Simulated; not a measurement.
# GaSiBH₄NCl: geometry optimisation

The task: find the minimum of GaSiBH₄NCl nearest to the start.

Program: an electronic-structure code. Level of theory: RKS PBE-D4/def2-SVP. These are calculated values, not measurements.

### 1 The system as given


Atoms are counted from 1 here; the program's logs count them from 0.

Bond lengths: Cl1–Si2 2.086 Å, Si2–N3 1.766 Å, Si2–H6 1.502 Å, Si2–H9 1.493 Å, N3–B4 1.423 Å, N3–H7 1.028 Å, B4–Ga5 2.261 Å, B4–H8 1.232 Å. Angles: Cl1–Si2–N3 110.9°, Cl1–Si2–H6 106.4°, Cl1–Si2–H9 109.0°, N3–Si2–H6 109.5°, N3–Si2–H9 107.9°, H6–Si2–H9 113.1°, Si2–N3–B4 125.4°, Si2–N3–H7 115.5°, B4–N3–H7 119.1°, N3–B4–Ga5 124.8°, N3–B4–H8 114.0°, Ga5–B4–H8 121.2°.

Geometry (Å):

```mol
BClGaH4NSi
  3D, bonds by distance, orders not assigned

  9  8  0  0  0  0  0  0  0  0999 V2000
    0.1953    0.5351   -2.7997 Cl  0  0
    0.0146    1.0914   -0.7970 Si  0  0
    0.5080   -0.2270    0.2699 N   0  0
   -0.3751   -1.0933    0.9730 B   0  0
    0.2800   -2.8091    2.2919 Ga  0  0
    0.9284    2.2663   -0.5980 H   0  0
    1.5218   -0.3792    0.3450 H   0  0
   -1.5688   -0.8367    0.8049 H   0  0
   -1.4156    1.4062   -0.5069 H   0  0
  1  2  8  0
  2  3  8  0
  2  6  8  0
  2  9  8  0
  3  4  8  0
  3  7  8  0
  4  5  8  0
  4  8  8  0
M  END
```

### 2 Relaxation

Contents of input.yaml:

```yaml
crystal:
  periodic: [false, false, false]
  atoms:
    - { symbol: Cl, position_ang: [0.195304, 0.535117, -2.799743] }
    - { symbol: Si, position_ang: [0.014561, 1.091375, -0.796996] }
    - { symbol: "N", position_ang: [0.507991, -0.227043, 0.269887] }
    - { symbol: B, position_ang: [-0.375112, -1.093286, 0.972953] }
    - { symbol: Ga, position_ang: [0.28003, -2.809062, 2.291879] }
    - { symbol: H, position_ang: [0.92844, 2.266313, -0.598043] }
    - { symbol: H, position_ang: [1.521827, -0.379239, 0.345007] }
    - { symbol: H, position_ang: [-1.56883, -0.836748, 0.804881] }
    - { symbol: H, position_ang: [-1.415611, 1.406173, -0.506924] }
basis:
  gaussian: { orbitals: def2-SVP }
hamiltonian:
  xc: pbe
  dispersion: d4
output:
  forces: true
relax:
  f_tol: 0.003
  max_steps: 120
```

Command:

```bash
> dft run input.yaml --threads 1 --pin off --max-ram 2560MiB --backend cpu --events-out ev --progress --plain --runs-dir out
```

What it wrote:

```text
Warning: RAYON_NUM_THREADS=1 ignored (pool sized by the plan → 1); use --threads N
The last accepted step is kept in <dir> (removed where the run ends without a failure and the disk answers)
Engine: dft, x86_64-unknown-linux-gnu
Functional definition: PBE
  parameter kappa = 0.804
  parameter beta = 0.06672455060314922
  exchange = pbe_x(kappa = kappa, mu = beta*pi^2/3)
  correlation = pbe_c(beta = beta)
1304 factors; their error is unknown
mean field evaluation 1: about -74967.6822 eV, gradient 6.2e1 eV
mean field evaluation 2: about -74878.6371 eV, gradient 1.7e2 eV
mean field evaluation 4: about -74975.5028 eV, gradient 1.7e1 eV
mean field evaluation 8: about -74976.3450 eV, gradient 1.2e-1 eV
mean field evaluation 16: about -74976.2622 eV, gradient 1.5e-3 eV
mean field -74976.26219588 eV, -2755.3268149627 hartree, gradient 2.6e-5 eV, S^2 0.000000; 0 other end points of the search recorded, 0 dependent functions left out
the calculation of the forces begins
reference -74976.26223663 eV, -2755.3268164604 hartree; 39, 39 occupied and 77, 77 virtual orbitals, 1304 factors
relax step   1: F+E_penalty+E_count = -74976.52067064 eV  Δ(F+E_penalty+E_count) = +0.000e0 eV  max|allowed force component| = 2.191e-2 eV/Å  Δτ_max = 0.0000 Å  (30 SCF iters, accepted)
these checks for a lower state are left out or cut short: starts, cluster_reference, orbital_swaps, neighbouring_geometries, increment
1304 factors; their error is unknown
mean field -74976.26220247 eV, -2755.3268152050 hartree, gradient 2.2e-5 eV, S^2 0.000000; 0 other end points of the search recorded, 0 dependent functions left out
the calculation of the forces begins
reference -74976.26224322 eV, -2755.3268167027 hartree; 39, 39 occupied and 77, 77 virtual orbitals, 1304 factors
relax step   2: F+E_penalty+E_count = -74976.52068387 eV  Δ(F+E_penalty+E_count) = -1.323e-5 eV  max|allowed force component| = 5.978e-3 eV/Å  Δτ_max = 0.0011 Å  (22 SCF iters, accepted)
these checks for a lower state are left out or cut short: starts, cluster_reference, orbital_swaps, neighbouring_geometries, increment
1304 factors; their error is unknown
mean field -74976.26219286 eV, -2755.3268148518 hartree, gradient 4.6e-5 eV, S^2 0.000000; 0 other end points of the search recorded, 0 dependent functions left out
the calculation of the forces begins
reference -74976.26223361 eV, -2755.3268163495 hartree; 39, 39 occupied and 77, 77 virtual orbitals, 1304 factors
relax step   3: F+E_penalty+E_count = -74976.52068795 eV  Δ(F+E_penalty+E_count) = -4.071e-6 eV  max|allowed force component| = 2.110e-3 eV/Å  Δτ_max = 0.0006 Å  (19 SCF iters, accepted)
1304 factors; their error is unknown
mean field evaluation 32: about -74976.3450 eV, gradient 1.4e-1 eV
mean field -74976.26219286 eV, -2755.3268148518 hartree, gradient 4.6e-5 eV, S^2 0.000000; 1 other end points of the search recorded, 0 dependent functions left out
the calculation of the forces begins
reference -74976.26223361 eV, -2755.3268163495 hartree; 39, 39 occupied and 77, 77 virtual orbitals, 1304 factors
Total energy: -74976.52072870 eV, -2755.3363158686 hartree
Atom 0 at     0.195683     0.535256    -2.799685 Å, force     0.000425    -0.000517    -0.000992 eV/Å
Atom 1 at     0.014726     1.090627    -0.797149 Å, force    -0.000808    -0.000204     0.002110 eV/Å
Atom 2 at     0.508536    -0.226917     0.270124 Å, force    -0.000229     0.001726    -0.001284 eV/Å
Atom 3 at    -0.374522    -1.092817     0.973203 Å, force     0.000230     0.001126    -0.000572 eV/Å
Atom 4 at     0.278772    -2.809448     2.290887 Å, force    -0.000394    -0.000645     0.000374 eV/Å
Atom 5 at     0.927190     2.266697    -0.598340 Å, force    -0.000092     0.000308     0.000024 eV/Å
Atom 6 at     1.521794    -0.379252     0.344937 Å, force     0.001243    -0.001202     0.000051 eV/Å
Atom 7 at    -1.568116    -0.835590     0.805776 Å, force    -0.000182     0.000039     0.000281 eV/Å
Atom 8 at    -1.415465     1.405043    -0.506851 Å, force    -0.000193    -0.000630     0.000008 eV/Å
Dipole moment:     0.196214     0.228150     0.106183 e Å
```

Wall time 11 s (1 thread of Intel Xeon Platinum 8488C (Sapphire Rapids), shared host); peak memory 0.2 GiB.

Step by step:

```tsv
step	energy from step 1 (eV)	largest force component (eV/Å)
1	0.0000	0.0219
2	0.0000	0.0060
3	0.0000	0.0021
```

Bond lengths before and after, largest changes first:

```tsv
bond	before (Å)	after (Å)	change (Å)
B4–Ga5	2.261	2.261	-0.001
N3–H7	1.028	1.027	-0.001
Cl1–Si2	2.086	2.086	-0.000
Si2–N3	1.766	1.766	-0.000
N3–B4	1.423	1.423	-0.000
B4–H8	1.232	1.232	-0.000
Si2–H9	1.493	1.493	-0.000
Si2–H6	1.502	1.502	+0.000
```

### 3 Results

| quantity | value |
| --- | --- |
| energy gained | 0.0000 eV |
| root mean square move | 0.001 Å |
| dipole moment | 1.53 D |

**Reading.** Bond lengths: Cl1–Si2 2.086 Å, Si2–N3 1.766 Å, Si2–H6 1.502 Å, Si2–H9 1.493 Å, N3–B4 1.423 Å, N3–H7 1.027 Å, B4–Ga5 2.261 Å, B4–H8 1.232 Å. Angles: Cl1–Si2–N3 110.9°, Cl1–Si2–H6 106.4°, Cl1–Si2–H9 109.0°, N3–Si2–H6 109.5°, N3–Si2–H9 107.9°, H6–Si2–H9 113.0°, Si2–N3–B4 125.4°, Si2–N3–H7 115.5°, B4–N3–H7 119.1°, N3–B4–Ga5 124.8°, N3–B4–H8 114.0°, Ga5–B4–H8 121.2°. No frequencies were computed here.
